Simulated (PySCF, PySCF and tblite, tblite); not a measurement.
# C₅H₇BrO: conformers and averaged spectra

Which conformers does C₅H₇BrO (`Br[C@@H]1C=COCC1`) populate, and what do their averaged NMR parameters look like?

Computed with tblite 0.8.0 (tight binding) and PySCF 2.14.0 (DFT, with response routines of our own); each step states its level. Atoms count from 0 throughout.

## (1) The starting structure

14 atoms, charge 0, multiplicity 1; geometry from: MMFF94s geometry.

Bonds of the start (Å): Br0–C1 1.96, C1–C2 1.51, C1–C6 1.52, C1–H7 1.08, C2–C3 1.34, C2–H8 1.08, C3–H9 1.08, C3–O4 1.36, C5–C6 1.52, C5–H10 1.10, C5–H11 1.09, C6–H12 1.08, C6–H13 1.09, O4–C5 1.44.

## (2) GFN2-xTB relaxation, conformer 1

What the job is given:

```
{"job": {"xc": "GFN2-xTB", "basis": "xTB", "kind": "relax"}, "charge": 0, "multiplicity": 1}
Br    -1.554800    -1.431000     1.575900
C     -0.779900    -0.906500    -0.144500
C      0.677300    -1.287700    -0.091400
C      1.632300    -0.350200    -0.092900
O      1.429600     0.993200    -0.033400
C      0.098100     1.387600     0.329800
C     -0.972700     0.582100    -0.386600
H     -1.301900    -1.492000    -0.885900
H      0.937200    -2.340000    -0.127900
H      2.685700    -0.590700    -0.126600
H      0.005700     1.307900     1.420500
H     -0.007900     2.445000     0.079500
H     -0.882300     0.763700    -1.451300
H     -1.967200     0.918100    -0.087500
```

Command:

```
$ OMP_NUM_THREADS=1 python ens_run.py task.json out
```

One launch serves the whole session.

Log:

```text
step      E/eV     max force
  0    -609.81568    0.943
  1    -609.84407    0.489
  2    -609.86120    0.355
  3    -609.87020    0.284
  4    -609.87633    0.168
  5    -609.87919    0.124
  6    -609.88081    0.112
  7    -609.88273    0.100
  8    -609.88411    0.088
  9    -609.88498    0.065
 10    -609.88554    0.061
 11    -609.88621    0.074
 12    -609.88714    0.093
 13    -609.88817    0.095
 14    -609.88900    0.065
 15    -609.88959    0.059
 16    -609.89016    0.073
 17    -609.89084    0.086
 18    -609.89161    0.090
 19    -609.89236    0.072
 20    -609.89299    0.068
 21    -609.89354    0.062
 22    -609.89405    0.053
 23    -609.89446    0.047
 24    -609.89475    0.037
 25    -609.89475    0.037
 26    -609.89487    0.029
 27    -609.89510    0.026
 28    -609.89516    0.025
 29    -609.89528    0.027
 30    -609.89536    0.019
 31    -609.89541    0.018
 32    -609.89546    0.017
 33    -609.89549    0.015
 34    -609.89553    0.017
 35    -609.89556    0.016
 36    -609.89559    0.012
 37    -609.89561    0.015
 38    -609.89563    0.012
 39    -609.89564    0.012
 40    -609.89566    0.009
 41    -609.89567    0.012
 42    -609.89569    0.013
 43    -609.89571    0.011
 44    -609.89573    0.010
 45    -609.89575    0.012
 46    -609.89577    0.015
 47    -609.89578    0.013
 48    -609.89580    0.009
 49    -609.89581    0.008
 50    -609.89582    0.007
 51    -609.89582    0.005
 52    -609.89583    0.004
```

Hardware: 1 thread of Intel Xeon Platinum 8175M at 2.50GHz, shared host.

The energy fell by 0.080 eV, and the atoms moved 0.08 Å (root mean square).

**GFN2-xTB relaxation, conformer 2**

What the job is given:

```
{"job": {"xc": "GFN2-xTB", "basis": "xTB", "kind": "relax"}, "charge": 0, "multiplicity": 1}
Br    -0.891800     2.497200    -1.214100
C     -0.314800     1.131000     0.029300
C      1.146700     0.848900    -0.194000
C      1.605700    -0.392700    -0.243400
O      0.862300    -1.532700    -0.018700
C     -0.450400    -1.301900     0.511500
C     -1.151500    -0.125100    -0.154800
H     -0.444200     1.556200     1.042500
H      1.823600     1.680400    -0.353500
H      2.633100    -0.651200    -0.449900
H     -1.028400    -2.219800     0.364000
H     -0.358000    -1.147700     1.597900
H     -2.158700     0.010800     0.282400
H     -1.274300    -0.353800    -1.221300
```

Log:

```text
step      E/eV     max force
  0    -609.77892    1.069
  1    -609.81010    0.559
  2    -609.82126    0.310
  3    -609.82753    0.221
  4    -609.83105    0.182
  5    -609.83373    0.182
  6    -609.83599    0.110
  7    -609.83702    0.073
  8    -609.83758    0.056
  9    -609.83802    0.065
 10    -609.83837    0.052
 11    -609.83862    0.052
 12    -609.83882    0.045
 13    -609.83907    0.052
 14    -609.83936    0.053
 15    -609.83964    0.045
 16    -609.83987    0.039
 17    -609.83987    0.039
 18    -609.83998    0.037
 19    -609.84038    0.030
 20    -609.84046    0.033
 21    -609.84064    0.030
 22    -609.84073    0.030
 23    -609.84085    0.027
 24    -609.84098    0.028
 25    -609.84112    0.029
 26    -609.84130    0.044
 27    -609.84152    0.052
 28    -609.84173    0.043
 29    -609.84191    0.029
 30    -609.84207    0.031
 31    -609.84225    0.040
 32    -609.84244    0.043
 33    -609.84260    0.029
 34    -609.84269    0.021
 35    -609.84273    0.015
 36    -609.84276    0.012
 37    -609.84277    0.009
 38    -609.84278    0.007
 39    -609.84279    0.008
 40    -609.84280    0.012
 41    -609.84281    0.011
 42    -609.84282    0.007
 43    -609.84283    0.006
 44    -609.84283    0.008
 45    -609.84284    0.010
 46    -609.84285    0.011
 47    -609.84286    0.009
 48    -609.84287    0.009
 49    -609.84288    0.006
 50    -609.84288    0.007
 51    -609.84289    0.005
 52    -609.84289    0.006
 53    -609.84289    0.005
 54    -609.84290    0.003
```

Hardware: 1 thread of Intel Xeon Platinum 8175M at 2.50GHz, shared host.

Relaxing gained 0.064 eV and moved the atoms by 0.06 Å on average (rms).

## (3) Shieldings, conformer 1: PBE0/pcSseg-1

What the job is given:

```
{"job": {"xc": "PBE0", "basis": "pcSseg-1", "kind": "nmr", "pop": true}, "charge": 0, "multiplicity": 1}
Br    -1.572311    -1.334126     1.671750
C     -0.763109    -0.907665    -0.125511
C      0.673924    -1.265260    -0.142607
C      1.619263    -0.327090    -0.099011
O      1.415427     0.998643     0.015144
C      0.089559     1.371773     0.356015
C     -0.947219     0.570669    -0.424818
H     -1.344587    -1.534208    -0.803246
H      0.941634    -2.306114    -0.202011
H      2.671547    -0.559199    -0.177421
H     -0.057390     1.216438     1.432983
H      0.014390     2.439056     0.139032
H     -0.792313     0.724718    -1.496665
H     -1.949493     0.911893    -0.165800
```

Log:

```text
coarse grid: 55720 points
cycle   1  E = -2843.1326364451  dE = -1.879e-01  |g| = 8.225e-01  |ddm| = 3.442e+00
cycle   2  E = -2843.1086987336  dE =  2.394e-02  |g| = 7.100e-01  |ddm| = 8.410e-01
cycle   3  E = -2843.1752847743  dE = -6.659e-02  |g| = 2.762e-01  |ddm| = 6.503e-01
cycle   4  E = -2843.1876477873  dE = -1.236e-02  |g| = 6.857e-02  |ddm| = 2.213e-01
cycle   5  E = -2843.1885661506  dE = -9.184e-04  |g| = 2.211e-02  |ddm| = 6.830e-02
cycle   6  E = -2843.1886793961  dE = -1.132e-04  |g| = 5.100e-03  |ddm| = 2.063e-02
cycle   7  E = -2843.1886851314  dE = -5.735e-06  |g| = 1.192e-03  |ddm| = 5.076e-03
final grid: 117928 points
cycle   8  E = -2843.1886868832  dE =  2.387e-07  |g| = 1.587e-03  |ddm| = 2.899e-03
cycle   9  E = -2843.1886859946  dE =  8.886e-07  |g| = 2.450e-03  |ddm| = 3.553e-03
cycle  10  E = -2843.1886874732  dE = -1.479e-06  |g| = 3.100e-04  |ddm| = 2.290e-03
cycle  11  E = -2843.1886874960  dE = -2.284e-08  |g| = 4.156e-05  |ddm| = 2.744e-04
cycle  12  E = -2843.1886874963  dE = -3.174e-10  |g| = 1.098e-05  |ddm| = 4.454e-05
converged SCF energy = -2843.1886874963

GIAO shielding tensors (ppm)
atom      isotropic    diamagn.    paramagn.     s11        s22        s33       span
  0 Br    1896.050    3123.439   -1227.389   1212.893   1473.153   3002.103   1789.210
  1 C      128.659     244.425    -115.765     84.605    124.407    176.966     92.361
  2 C       77.286     255.659    -178.372    -22.980     96.131    158.708    181.688
  3 C       30.933     247.445    -216.512    -71.100     51.289    112.610    183.709
  4 O      209.168     394.427    -185.258     89.381    201.609    336.516    247.135
  5 C      122.616     244.621    -122.005     97.059    106.029    164.760     67.700
  6 C      150.637     247.413     -96.775    132.817    152.691    166.404     33.588
  7 H       26.831      29.646      -2.816     21.460     25.301     33.731     12.271
  8 H       26.495      30.770      -4.275     23.858     25.942     29.685      5.828
  9 H       25.074      28.401      -3.327     21.908     25.946     27.367      5.458
 10 H       26.971      28.789      -1.819     22.405     28.072     30.434      8.029
 11 H       27.395      28.364      -0.968     22.736     26.918     32.532      9.796
 12 H       29.304      29.862      -0.557     25.125     26.790     35.998     10.873
 13 H       29.671      29.615       0.056     24.573     29.457     34.983     10.410
```

It took 36 s on 1 thread of Intel Xeon Platinum 8175M at 2.50GHz, shared host; peak memory 0.75 GiB.

This run: HOMO -6.76 eV, LUMO -0.71 eV; dipole 1.90 D.

## (4) Shieldings, conformer 2: PBE0/pcSseg-1

What the job is given:

```
{"job": {"xc": "PBE0", "basis": "pcSseg-1", "kind": "nmr", "pop": false}, "charge": 0, "multiplicity": 1}
Br    -0.941233     2.566254    -1.144757
C     -0.300462     1.124357     0.059653
C      1.134938     0.829313    -0.210249
C      1.579950    -0.422946    -0.242572
O      0.854998    -1.531413     0.024874
C     -0.445433    -1.293256     0.532428
C     -1.133655    -0.128474    -0.172818
H     -0.455198     1.537408     1.060808
H      1.801132     1.651097    -0.408591
H      2.604285    -0.672564    -0.476526
H     -0.998482    -2.223417     0.386397
H     -0.372614    -1.088485     1.610023
H     -2.150039    -0.008244     0.202932
H     -1.178866    -0.340103    -1.243768
```

Log:

```text
coarse grid: 55720 points
cycle   1  E = -2843.1281473403  dE = -1.754e-01  |g| = 8.280e-01  |ddm| = 3.485e+00
cycle   2  E = -2843.1045560869  dE =  2.359e-02  |g| = 7.154e-01  |ddm| = 8.544e-01
cycle   3  E = -2843.1723045797  dE = -6.775e-02  |g| = 2.691e-01  |ddm| = 6.600e-01
cycle   4  E = -2843.1839014755  dE = -1.160e-02  |g| = 6.970e-02  |ddm| = 2.170e-01
cycle   5  E = -2843.1848395656  dE = -9.381e-04  |g| = 2.159e-02  |ddm| = 6.938e-02
cycle   6  E = -2843.1849474326  dE = -1.079e-04  |g| = 5.216e-03  |ddm| = 2.033e-02
cycle   7  E = -2843.1849534405  dE = -6.008e-06  |g| = 1.066e-03  |ddm| = 5.019e-03
final grid: 117928 points
cycle   8  E = -2843.1849308020  dE =  1.642e-07  |g| = 1.389e-03  |ddm| = 2.500e-03
cycle   9  E = -2843.1849301869  dE =  6.152e-07  |g| = 2.089e-03  |ddm| = 2.984e-03
cycle  10  E = -2843.1849312378  dE = -1.051e-06  |g| = 2.561e-04  |ddm| = 1.950e-03
cycle  11  E = -2843.1849312537  dE = -1.587e-08  |g| = 3.858e-05  |ddm| = 2.295e-04
cycle  12  E = -2843.1849312540  dE = -2.833e-10  |g| = 9.356e-06  |ddm| = 3.959e-05
converged SCF energy = -2843.1849312540

GIAO shielding tensors (ppm)
atom      isotropic    diamagn.    paramagn.     s11        s22        s33       span
  0 Br    2044.953    3122.314   -1077.362   1500.172   1621.733   3012.953   1512.781
  1 C      130.650     243.005    -112.355     93.992    126.945    171.013     77.021
  2 C       76.188     255.996    -179.808    -15.890     94.457    149.997    165.887
  3 C       33.773     247.720    -213.948    -63.507     56.827    107.998    171.505
  4 O      218.811     394.696    -175.885    110.080    212.372    333.981    223.901
  5 C      118.558     245.057    -126.499     94.890    103.792    156.994     62.104
  6 C      148.909     248.169     -99.260    129.430    148.931    168.365     38.936
  7 H       26.810      28.980      -2.170     20.759     26.982     32.689     11.930
  8 H       26.662      30.899      -4.238     23.393     26.075     30.517      7.124
  9 H       25.170      28.610      -3.440     21.912     25.933     27.667      5.755
 10 H       27.373      28.438      -1.065     22.662     26.888     32.569      9.907
 11 H       27.771      29.478      -1.707     22.960     27.384     32.970     10.010
 12 H       29.576      29.639      -0.064     25.023     29.094     34.611      9.588
 13 H       29.395      29.917      -0.522     24.654     30.622     32.909      8.256
```

Run time: 32 s. Hardware: 1 thread of Intel Xeon Platinum 8175M at 2.50GHz, shared host; peak memory 0.97 GiB.

This run: HOMO -6.79 eV, LUMO -0.43 eV; dipole 1.98 D.

(Continued in part 2 of 2.)
